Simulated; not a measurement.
# Ge62Ga: the cost of one run

Method: density functional theory, PAW datasets, plane waves.

### Step 1. The system as built

63 atoms (62 Ge, 1 Ga); a = 11.351 Å, b = 11.351 Å, c = 11.351 Å, α = 90.00°, β = 90.00°, γ = 90.00°. All atoms were shaken off their sites by about 0.02 Å along each axis; atoms next to an added one may be pushed further to make room. Defect site 1: (0.500, 0.500, 0.500). Defect site 2: (0.625, 0.625, 0.625).

Plan of the steps: (2) PBEsol relaxation at the single k point (¼, ¼, ¼), on 1 × NVIDIA H100 80GB HBM3 with 4 threads of AMD EPYC 7R13; (3) HSE06 single point at the single k point (¼, ¼, ¼), on 1 × NVIDIA H100 80GB HBM3 with 4 threads of AMD EPYC 7R13; (4) PBEsol band at the single k point (¼, ¼, ¼), on 1 × NVIDIA H100 80GB HBM3 with 4 threads of AMD EPYC 7R13.

### Step 2. Relaxing the atoms with PBEsol

Contents of in.yaml:

```yaml
crystal:
  lattice:
    - [11.351184, 0.000000, 0.000000]
    - [0.000000, 11.351184, 0.000000]
    - [0.000000, 0.000000, 11.351184]
  atoms:
    - { symbol: Ge, position: [0.998020, 0.001015, 0.999662] }
    - { symbol: Ge, position: [0.997983, 0.000171, 0.501239] }
    - { symbol: Ge, position: [0.997739, 0.498757, 0.000076] }
    - { symbol: Ge, position: [0.996341, 0.501287, 0.497681] }
    - { symbol: Ge, position: [0.498408, 0.997893, 0.997442] }
    - { symbol: Ge, position: [0.500359, 0.000216, 0.503350] }
    - { symbol: Ge, position: [0.501219, 0.500959, 0.998723] }
    - { symbol: Ge, position: [0.125996, 0.124068, 0.122848] }
    - { symbol: Ge, position: [0.125192, 0.125595, 0.623842] }
    - { symbol: Ge, position: [0.124130, 0.627664, 0.123583] }
    - { symbol: Ge, position: [0.121505, 0.624205, 0.622982] }
    - { symbol: Ge, position: [0.624126, 0.126419, 0.125611] }
    - { symbol: Ge, position: [0.622807, 0.125927, 0.626117] }
    - { symbol: Ge, position: [0.624137, 0.625785, 0.123875] }
    - { symbol: Ge, position: [0.249068, 0.246730, 0.000682] }
    - { symbol: Ge, position: [0.251543, 0.251403, 0.499441] }
    - { symbol: Ge, position: [0.252658, 0.751307, 0.999467] }
    - { symbol: Ge, position: [0.253881, 0.751476, 0.498756] }
    - { symbol: Ge, position: [0.749473, 0.250002, 0.997548] }
    - { symbol: Ge, position: [0.748695, 0.248454, 0.500365] }
    - { symbol: Ge, position: [0.750843, 0.754178, 0.998660] }
    - { symbol: Ge, position: [0.749224, 0.750495, 0.502893] }
    - { symbol: Ge, position: [0.375391, 0.375204, 0.127584] }
    - { symbol: Ge, position: [0.375748, 0.379154, 0.622415] }
    - { symbol: Ge, position: [0.373066, 0.875592, 0.120825] }
    - { symbol: Ge, position: [0.374340, 0.871544, 0.627554] }
    - { symbol: Ge, position: [0.876626, 0.373396, 0.124721] }
    - { symbol: Ge, position: [0.874871, 0.374531, 0.625576] }
    - { symbol: Ge, position: [0.875814, 0.878410, 0.123401] }
    - { symbol: Ge, position: [0.873900, 0.874325, 0.625133] }
    - { symbol: Ge, position: [0.251829, 0.999655, 0.250152] }
    - { symbol: Ge, position: [0.252168, 0.001803, 0.750009] }
    - { symbol: Ge, position: [0.247633, 0.498563, 0.254178] }
    - { symbol: Ge, position: [0.249799, 0.499359, 0.749375] }
    - { symbol: Ge, position: [0.747700, 0.998564, 0.249382] }
    - { symbol: Ge, position: [0.750690, 0.000155, 0.749485] }
    - { symbol: Ge, position: [0.748335, 0.503094, 0.253187] }
    - { symbol: Ge, position: [0.748577, 0.500298, 0.749446] }
    - { symbol: Ge, position: [0.375964, 0.126336, 0.374295] }
    - { symbol: Ge, position: [0.376003, 0.126222, 0.873238] }
    - { symbol: Ge, position: [0.374008, 0.624525, 0.375063] }
    - { symbol: Ge, position: [0.377451, 0.622143, 0.878486] }
    - { symbol: Ge, position: [0.872028, 0.125443, 0.376450] }
    - { symbol: Ge, position: [0.876887, 0.124902, 0.874460] }
    - { symbol: Ge, position: [0.876486, 0.624613, 0.374667] }
    - { symbol: Ge, position: [0.876394, 0.627897, 0.875270] }
    - { symbol: Ge, position: [0.999571, 0.248093, 0.247539] }
    - { symbol: Ge, position: [0.002611, 0.250302, 0.750539] }
    - { symbol: Ge, position: [0.002619, 0.750615, 0.248770] }
    - { symbol: Ge, position: [0.998024, 0.751796, 0.747022] }
    - { symbol: Ge, position: [0.500123, 0.253577, 0.251904] }
    - { symbol: Ge, position: [0.500156, 0.250020, 0.749892] }
    - { symbol: Ge, position: [0.502515, 0.751677, 0.250904] }
    - { symbol: Ge, position: [0.498483, 0.751720, 0.752589] }
    - { symbol: Ge, position: [0.126870, 0.375924, 0.373913] }
    - { symbol: Ge, position: [0.126182, 0.374480, 0.875660] }
    - { symbol: Ge, position: [0.123898, 0.875910, 0.375620] }
    - { symbol: Ge, position: [0.124362, 0.874906, 0.875357] }
    - { symbol: Ge, position: [0.624123, 0.373011, 0.375182] }
    - { symbol: Ge, position: [0.624291, 0.377508, 0.872082] }
    - { symbol: Ge, position: [0.625678, 0.874948, 0.375281] }
    - { symbol: Ge, position: [0.627011, 0.873196, 0.876520] }
    - { symbol: Ga, position: [0.625941, 0.624266, 0.623740] }
  symmetry: { detect: false }
kpoints:
  mp_grid: { grid: [1, 1, 1], shift: [0.25, 0.25, 0.25] }
hamiltonian:
  xc: pbesol
total_charge: -1
scf:
  occupations: { method: fermi_dirac, width: 0.01 }
relax:
  f_tol: 0.03
  max_steps: 80
  escape_saddle: false
  adjacent_minimum: "off"
output:
  forces: true
  eigenvalues: true
  populations: true
  charged_corrections: { epsilon: 16 }
  write_density: true
  write_potential: true
  elf: true
  volumetric_format: npy
```

On the command line:

```
$ dft run in.yaml --threads 4 --pin off --max-ram 61750MiB --runs-dir r --events-out ev --progress --plain --backend cuda --devices 0, --max-vram 37GiB
```

Q: Estimate wall time and peak memory on 1 × NVIDIA H100 80GB HBM3 with 4 threads of AMD EPYC 7R13, shared host.

About 54 s, with a peak of 1.5 GiB on the host.
